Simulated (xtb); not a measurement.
# C2H11BN2 (SMILES C[NH2+][BH-](C)N): GFN1-xTB

Aim: a geometry optimisation of C2H11BN2. 

The results are computed with xtb 6.7.1.

### Step 1. The system as given

C2H11BN2: 16 atoms, total charge 0, spin state singlet. As SMILES, `C[NH2+][BH-](C)N`. All atoms were displaced at random from a relaxed shape. The run starts from this shape.

Bond lengths: C1–N2 1.552 Å, B3–C4 1.472 Å, B3–N5 1.442 Å, C1–H6 1.124 Å, C1–H7 1.076 Å, C1–H8 1.030 Å, N2–H9 1.031 Å, N2–H10 1.050 Å, B3–H11 1.230 Å, C4–H12 1.210 Å, C4–H13 1.075 Å, C4–H14 1.147 Å, N5–H15 1.015 Å, N5–H16 0.889 Å. Some angles: C4–B3–N5 116.3°, C1–N2–H9 110.2°, C1–N2–H10 110.7°, N2–C1–H6 117.3°, N2–C1–H7 105.1°, N2–C1–H8 106.4°, B3–C4–H12 117.0°, B3–C4–H13 117.4°, B3–C4–H14 110.1°, C4–B3–H11 127.8°.

### Step 2. A structure relaxation at GFN1-xTB

File input.inp:

```
$opt
   engine=lbfgs
$end
```

File geom.xyz:

```xyz
16
start
C      0.18149     2.10832    -0.28984
N      0.77824     0.74513     0.15060
B     -0.31143    -0.85307    -0.42810
C      0.54536    -1.84826     0.23724
N     -1.56641    -0.55712     0.21829
H      0.76058     3.03418    -0.02391
H     -0.80022     2.13893     0.15021
H      0.20740     2.11717    -1.31951
H      0.84054     0.69838     1.17819
H      1.69115     0.56540    -0.33704
H     -0.37087    -0.59086    -1.62785
H      0.60136    -1.80480     1.44477
H      1.58131    -1.87775    -0.04782
H      0.22449    -2.90794    -0.06380
H     -2.26536     0.03448    -0.21882
H     -1.85162    -0.84651     1.00928
```

On the command line:

```bash
xtb geom.xyz -I input.inp -o tight --gfn1 > run.log
```

The program printed:

```text
* xtb version 6.7.1
   ID    Z sym.   atoms
    1    6 C      1, 4
    2    7 N      2, 5
    3    5 B      3
    4    1 H      6-16

           -------------------------------------------------
          |                Calculation Setup                |
           -------------------------------------------------

          program call               : xtb geom.xyz -I input.inp -o tight --gfn1
          coordinate file            : geom.xyz
          omp threads                :                     1

molecular fragmentation (1/2 indicates fragments):
1111111112211111
# atoms in fragment 1/2:    14     2
 fragment masses (1/2) :       71.92        2.02
CMA distance (Bohr)    :   2.378
constraining FC (au)   :  0.0500
########################################################################
[WARNING] Please study the warnings concerning your input carefully
-1- prog_main_parseArguments: The use of '--gfn1' is discouraged, please use '--gfn 1' next time
########################################################################

           -------------------------------------------------
          |                 G F N 1 - x T B                 |
           -------------------------------------------------

      * Hamiltonian:
        H0-scaling (s, p, d)           1.850000    2.250000    2.000000
        zeta-weighting                 0.000000
      * Dispersion:
        s8                             2.400000
        a1                             0.630000
        a2                             5.000000
        s9                             0.000000
      * Repulsion:
        kExp                           1.500000
        rExp                           1.000000
      * Coulomb:
        alpha                          2.000000
        third order                    atomic
        anisotropic                    false
      * Halogen bond correction:
        rad-scale                      1.300000
        damping                        0.440000

          ...................................................
          :                      SETUP                      :
          :.................................................:
          :  # basis functions                  42          :
          :  # atomic orbitals                  42          :
          :  # shells                           32          :
          :  # electrons                        32          :
          :  # halogen bonds                     0          :
          :  max. iterations                   250          :
          :  Hamiltonian                  GFN1-xTB          :
          :  restarted?                      false          :
          :  GBSA solvation                  false          :
          :  PC potential                    false          :
          :  electronic temp.          300.0000000     K    :
          :  accuracy                    1.0000000          :
          :  -> integral cutoff          0.2500000E+02      :
          :  -> integral neglect         0.1000000E-07      :
          :  -> SCF convergence          0.1000000E-05 Eh   :
          :  -> wf. convergence          0.2000000E-04 e    :
          :  Broyden damping             0.4000000          :
          :  net charge                          0          :
          :  unpaired electrons                  0          :
          ...................................................

 iter      E             dE          RMSdq      gap      omega  full diag
   1    -18.1756244 -0.181756E+02  0.720E+00    5.69       0.0  T
   2    -18.2065077 -0.308833E-01  0.434E+00    6.02       1.0  T
   3    -18.2073936 -0.885871E-03  0.658E-01    5.99       1.0  T
[... 5 lines of this table left out ...]
   9    -18.2099586 -0.635438E-10  0.192E-05    5.95    1301.5  T

   *** convergence criteria satisfied after 9 iterations ***

         #    Occupation            Energy/Eh            Energy/eV
      -------------------------------------------------------------
         1        2.0000           -0.7690328             -20.9264
       ...           ...                  ...                  ...
        10        2.0000           -0.5164241             -14.0526
        11        2.0000           -0.4843770             -13.1806
        12        2.0000           -0.4805408             -13.0762
[... 8 lines of this table left out ...]
        21                         -0.0908344              -2.4717
       ...                                ...                  ...
        42                          0.9052937              24.6343
      -------------------------------------------------------------
                  HL-Gap            0.2185993 Eh            5.9484 eV
             Fermi-level           -0.2596860 Eh           -7.0664 eV

 SCC (total)                   0 d,  0 h,  0 min,  0.034 sec
 SCC setup                      ...        0 min,  0.000 sec (  0.897%)
 Dispersion                     ...        0 min,  0.000 sec (  0.390%)
 classical contributions        ...        0 min,  0.000 sec (  0.167%)
 integral evaluation            ...        0 min,  0.008 sec ( 23.625%)
 iterations                     ...        0 min,  0.007 sec ( 21.079%)
 molecular gradient             ...        0 min,  0.018 sec ( 52.811%)
 printout                       ...        0 min,  0.000 sec (  0.952%)

[... 3 lines left out ...]
         :: total energy             -17.962482559975 Eh    ::
[... 20 lines left out ...]
          :   energy convergence        0.1000000E-05 Eh    :
          :   grad. convergence         0.8000000E-03 Eh/a0 :
[... 30 lines left out ...]
 * total energy  :   -18.0024973 Eh     change       -0.4001472E-01 Eh
   gradient norm :     0.0726339 Eh/a0  converged?    E=F G=F D=F
[... 16 lines left out ...]
 * total energy  :   -18.0086852 Eh     change       -0.6187893E-02 Eh
   gradient norm :     0.0181696 Eh/a0  converged?    E=F G=F D=F
[... 15 lines left out ...]
 * total energy  :   -18.0092407 Eh     change       -0.5554955E-03 Eh
   gradient norm :     0.0104015 Eh/a0  converged?    E=F G=F D=F
[... 15 lines left out ...]
 * total energy  :   -18.0094949 Eh     change       -0.2542008E-03 Eh
   gradient norm :     0.0094880 Eh/a0  converged?    E=F G=F D=F
[... 16 lines left out ...]
 * total energy  :   -18.0097074 Eh     change       -0.2124937E-03 Eh
   gradient norm :     0.0083369 Eh/a0  converged?    E=F G=F D=F
[... 16 lines left out ...]
 * total energy  :   -18.0098722 Eh     change       -0.1648491E-03 Eh
   gradient norm :     0.0062111 Eh/a0  converged?    E=F G=F D=F
[... 15 lines left out ...]
 * total energy  :   -18.0099400 Eh     change       -0.6775188E-04 Eh
   gradient norm :     0.0035954 Eh/a0  converged?    E=F G=F D=F
[... 14 lines left out ...]
 * total energy  :   -18.0099688 Eh     change       -0.2888387E-04 Eh
   gradient norm :     0.0022601 Eh/a0  converged?    E=F G=F D=F
[... 14 lines left out ...]
 * total energy  :   -18.0099829 Eh     change       -0.1409892E-04 Eh
   gradient norm :     0.0024060 Eh/a0  converged?    E=F G=F D=F
[... 15 lines left out ...]
 * total energy  :   -18.0100003 Eh     change       -0.1731437E-04 Eh
   gradient norm :     0.0030337 Eh/a0  converged?    E=F G=F D=F
[... 14 lines left out ...]
 * total energy  :   -18.0100135 Eh     change       -0.1321012E-04 Eh
   gradient norm :     0.0031201 Eh/a0  converged?    E=F G=F D=F
[... 14 lines left out ...]
 * total energy  :   -18.0100287 Eh     change       -0.1522390E-04 Eh
   gradient norm :     0.0030491 Eh/a0  converged?    E=F G=F D=F
[... 14 lines left out ...]
 * total energy  :   -18.0100437 Eh     change       -0.1502021E-04 Eh
   gradient norm :     0.0023307 Eh/a0  converged?    E=F G=F D=F
[... 14 lines left out ...]
 * total energy  :   -18.0100558 Eh     change       -0.1203581E-04 Eh
   gradient norm :     0.0025832 Eh/a0  converged?    E=F G=F D=F
[... 14 lines left out ...]
 * total energy  :   -18.0100634 Eh     change       -0.7651192E-05 Eh
   gradient norm :     0.0012902 Eh/a0  converged?    E=F G=F D=F
[... 14 lines left out ...]
 * total energy  :   -18.0100656 Eh     change       -0.2181884E-05 Eh
   gradient norm :     0.0010952 Eh/a0  converged?    E=F G=F D=F
[... 14 lines left out ...]
 * total energy  :   -18.0100673 Eh     change       -0.1668326E-05 Eh
   gradient norm :     0.0005868 Eh/a0  converged?    E=F G=T D=F
[... 14 lines left out ...]
 * total energy  :   -18.0100678 Eh     change       -0.5396170E-06 Eh
   gradient norm :     0.0004862 Eh/a0  converged?    E=T G=T D=F
[... 2 lines left out ...]
   *** GEOMETRY OPTIMIZATION CONVERGED AFTER 18 CYCLES ***
[... 2 lines left out ...]
 total energy gain   :        -0.0475852 Eh      -29.8602 kcal/mol
[... 15 lines left out ...]
 final structure:
[... 46 lines left out ...]
          |                Final Singlepoint                |
[... 19 lines left out ...]
          :  -> SCF convergence          0.1000000E-05 Eh   :
          :  -> wf. convergence          0.2000000E-04 e    :
[... 10 lines left out ...]
   *** convergence criteria satisfied after 3 iterations ***
[... 16 lines left out ...]
 SCC (total)                   0 d,  0 h,  0 min,  0.030 sec
 SCC setup                      ...        0 min,  0.000 sec (  0.659%)
 Dispersion                     ...        0 min,  0.000 sec (  0.385%)
 classical contributions        ...        0 min,  0.000 sec (  0.148%)
 integral evaluation            ...        0 min,  0.008 sec ( 27.347%)
 iterations                     ...        0 min,  0.002 sec (  8.061%)
 molecular gradient             ...        0 min,  0.019 sec ( 62.256%)
 printout                       ...        0 min,  0.000 sec (  1.046%)

         :::::::::::::::::::::::::::::::::::::::::::::::::::::
         ::                     SUMMARY                     ::
         :::::::::::::::::::::::::::::::::::::::::::::::::::::
         :: total energy             -18.010067794016 Eh    ::
         :: gradient norm              0.000486266131 Eh/a0 ::
         :: HOMO-LUMO gap              5.800940541461 eV    ::
         ::.................................................::
         :: SCC energy               -18.229283993006 Eh    ::
         :: -> electrostatic           0.041013251894 Eh    ::
         :: repulsion energy           0.224563141506 Eh    ::
         :: dispersion energy         -0.005346942515 Eh    ::
         :: halogen bond corr.         0.000000000000 Eh    ::
         :: add. restraining           0.000000000000 Eh    ::
         :: total charge               0.000000000000 e     ::
         :::::::::::::::::::::::::::::::::::::::::::::::::::::

           -------------------------------------------------
          |                Property Printout                |
           -------------------------------------------------

    * Orbital Energies and Occupations

         #    Occupation            Energy/Eh            Energy/eV
      -------------------------------------------------------------
         1        2.0000           -0.7967225             -21.6799
       ...           ...                  ...                  ...
         4        2.0000           -0.6021236             -16.3846
         5        2.0000           -0.5856569             -15.9365
         6        2.0000           -0.5757168             -15.6661
[... 20 lines of this table left out ...]
        27                         -0.0098590              -0.2683
       ...                                ...                  ...
        42                          0.5970975              16.2478
      -------------------------------------------------------------
                  HL-Gap            0.2131806 Eh            5.8009 eV
             Fermi-level           -0.2574620 Eh           -7.0059 eV

  Mulliken/CM5 charges         n(s)   n(p)   n(d)
     1C     0.05201 -0.04140   0.985  2.963  0.000
     2N    -0.32846 -0.80536   1.463  3.866  0.000
     3B     0.23506  0.02960   0.912  1.853  0.000
[... 12 lines of this table left out ...]
    16H     0.17945  0.37737   0.821  0.000  0.000

Wiberg/Mayer (AO) data.
largest (>0.10) Wiberg bond orders for each atom

 ---------------------------------------------------------------------------
     #   Z sym  total        # sym  WBO       # sym  WBO       # sym  WBO
 ---------------------------------------------------------------------------
     1   6 C    3.961 --     8 H    0.989     6 H    0.989     7 H    0.987
                             2 N    0.980
     2   7 N    3.343 --     1 C    0.980    10 H    0.939     9 H    0.938
                             3 B    0.435
     3   5 B    3.462 --     5 N    1.060     4 C    0.975    11 H    0.941
                             2 N    0.435
     4   6 C    3.961 --    13 H    0.987    12 H    0.985    14 H    0.978
                             3 B    0.975
     5   7 N    3.033 --     3 B    1.060    16 H    0.947    15 H    0.946
     6   1 H    1.004 --     1 C    0.989
     7   1 H    1.014 --     1 C    0.987
[... 8 lines of this table left out ...]
    16   1 H    0.971 --     5 N    0.947
 ---------------------------------------------------------------------------

Topologies differ in total number of bonds
Writing topology from bond orders to xtbtopo.mol

 dipole moment from electron density (au)
     X       Y       Z
   0.8375   1.7830   0.8807  total (Debye):    5.485

           -------------------------------------------------
          |                Geometry Summary                 |
           -------------------------------------------------

      molecular mass/u    :       73.9332545
   center of mass at/Å    :       -0.0723712      -0.0389940      -0.0096274
  moments of inertia/u·Å² :        0.7445435E+02   0.1577093E+03   0.2082643E+03
rotational constants/cm⁻¹ :        0.2264157E+00   0.1068906E+00   0.8094345E-01

 * 14 selected distances

     #   Z          #   Z                                           value/Å
     1   6 C        2   7 N                                       1.4611848
     3   5 B        4   6 C                                       1.6034931 (max)
     3   5 B        5   7 N                                       1.4590104
     1   6 C        6   1 H                                       1.0930393
     1   6 C        7   1 H                                       1.0902931
     1   6 C        8   1 H                                       1.0897159
     2   7 N        9   1 H                                       1.0114439
     2   7 N       10   1 H                                       1.0112253
     3   5 B       11   1 H                                       1.2026604
     4   6 C       12   1 H                                       1.0930651
     4   6 C       13   1 H                                       1.0917402
     4   6 C       14   1 H                                       1.0913946
     5   7 N       15   1 H                                       1.0033543 (min)
     5   7 N       16   1 H                                       1.0037984

 * 6 distinct bonds (by element types)

   Z      Z             #   av. dist./Å        max./Å        min./Å
   1 H    5 B           1     1.2026604     1.2026604     1.2026604
   1 H    6 C           6     1.0915414     1.0930651     1.0897159
   5 B    6 C           1     1.6034931     1.6034931     1.6034931
   1 H    7 N           4     1.0074555     1.0114439     1.0033543
   5 B    7 N           1     1.4590104     1.4590104     1.4590104
   6 C    7 N           1     1.4611848     1.4611848     1.4611848

optimized geometry written to: xtbopt.xyz

           -------------------------------------------------
          | TOTAL ENERGY              -18.010067794016 Eh   |
          | GRADIENT NORM               0.000486266131 Eh/α |
          | HOMO-LUMO GAP               5.800940541461 eV   |
           -------------------------------------------------

------------------------------------------------------------------------
------------------------------------------------------------------------
 total:
 * wall-time:     0 d,  0 h,  0 min,  0.651 sec
 *  cpu-time:     0 d,  0 h,  0 min,  0.633 sec
 * ratio c/w:     0.972 speedup
 SCF:
 * wall-time:     0 d,  0 h,  0 min,  0.034 sec
 *  cpu-time:     0 d,  0 h,  0 min,  0.033 sec
 * ratio c/w:     0.986 speedup
 ANC optimizer:
 * wall-time:     0 d,  0 h,  0 min,  0.599 sec
 *  cpu-time:     0 d,  0 h,  0 min,  0.582 sec
 * ratio c/w:     0.973 speedup
```

Standard error:

```text
normal termination of xtb
```

It also wrote xtbopt.xyz:

```text
16
 energy: -18.010067794016 gnorm: 0.000486266131 xtb: 6.7.1
C            0.14566293191765        2.01648288091852       -0.28318785380814
N            0.73138798883827        0.73900601120908        0.11686150209134
B           -0.26553818568926       -0.72824476391570       -0.41448497696363
C            0.59294389951472       -1.90804084530986        0.25055579142446
N           -1.58702609182859       -0.51544336773019        0.16611495773638
H            0.73983617297878        2.85292837401056        0.09370986322099
H           -0.86553307493976        2.07407427328080        0.12042656357474
H            0.10134596037129        2.05875466348982       -1.37118123032419
H            0.78790817471530        0.67984711474077        1.12499063879585
H            1.65521440033902        0.62774958312665       -0.27904656827167
H           -0.21042333568647       -0.60643765023590       -1.60969091848549
H            0.60071336891065       -1.84850124062004        1.34197037647060
H            1.62931598267608       -1.90406327014563       -0.09268406892681
H            0.16264439059151       -2.87383629893889       -0.02004232581091
H           -2.24028017690315        0.11148383465471       -0.26625178013432
H           -1.73217517632675       -0.62010780526527        1.15383363483118
```

Wall time 0.7 s (1 thread of Intel Xeon at 2.50GHz (Skylake/Cascade Lake), shared host).

Steps, from the record of the run:

| step | energy from the first frame kept (eV) |
| --- | --- |
| 0 | 0.0000 |
| 1 | -1.0889 |
| 2 | -1.2572 |
| 3 | -1.2724 |
| 4 | -1.2793 |
| 5 | -1.2851 |
| 6 | -1.2895 |
| 7 | -1.2914 |
| 8 | -1.2922 |
| 9 | -1.2926 |
| 10 | -1.2930 |
| 11 | -1.2934 |
| 12 | -1.2938 |
| 13 | -1.2942 |
| 14 | -1.2945 |
| 15 | -1.2947 |
| 16 | -1.2948 |
| 17 | -1.2948 |
| 18 | -1.2949 |
| 19 | -1.2949 |

After the run. Bond lengths: C1–N2 1.461 Å, N2–B3 1.852 Å, B3–C4 1.603 Å, B3–N5 1.459 Å, C1–H6 1.093 Å, C1–H7 1.090 Å, C1–H8 1.090 Å, N2–H9 1.011 Å, N2–H10 1.011 Å, B3–H11 1.203 Å, C4–H12 1.093 Å, C4–H13 1.092 Å, C4–H14 1.091 Å, N5–H15 1.003 Å, N5–H16 1.004 Å. Some angles: C1–N2–B3 113.5°, N2–B3–C4 100.1°, N2–B3–N5 104.9°, C4–B3–N5 115.3°, C1–N2–H9 110.3°, C1–N2–H10 110.8°, B3–N2–H9 105.6°, B3–N2–H10 107.0°, N2–C1–H6 110.9°, N2–C1–H7 108.5°.

### Step 3. Summary of results

Level: GFN1-xTB.

| quantity | value |
| --- | --- |
| total energy at the end | -18.01007 Eh |
| dipole moment | 5.49 D |
| HOMO energy | -9.91 eV |
| LUMO energy | -4.11 eV |
| HOMO–LUMO gap | 5.80 eV |
| dispersion energy | -14.04 kJ/mol |

**Reading.** At the final geometry: Bond lengths: C1–N2 1.461 Å, N2–B3 1.852 Å, B3–C4 1.603 Å, B3–N5 1.459 Å, C1–H6 1.093 Å, C1–H7 1.090 Å, C1–H8 1.090 Å, N2–H9 1.011 Å, N2–H10 1.011 Å, B3–H11 1.203 Å, C4–H12 1.093 Å, C4–H13 1.092 Å, C4–H14 1.091 Å, N5–H15 1.003 Å, N5–H16 1.004 Å. Some angles: C1–N2–B3 113.5°, N2–B3–C4 100.1°, N2–B3–N5 104.9°, C4–B3–N5 115.3°, C1–N2–H9 110.3°, C1–N2–H10 110.8°, B3–N2–H9 105.6°, B3–N2–H10 107.0°, N2–C1–H6 110.9°, N2–C1–H7 108.5°. 
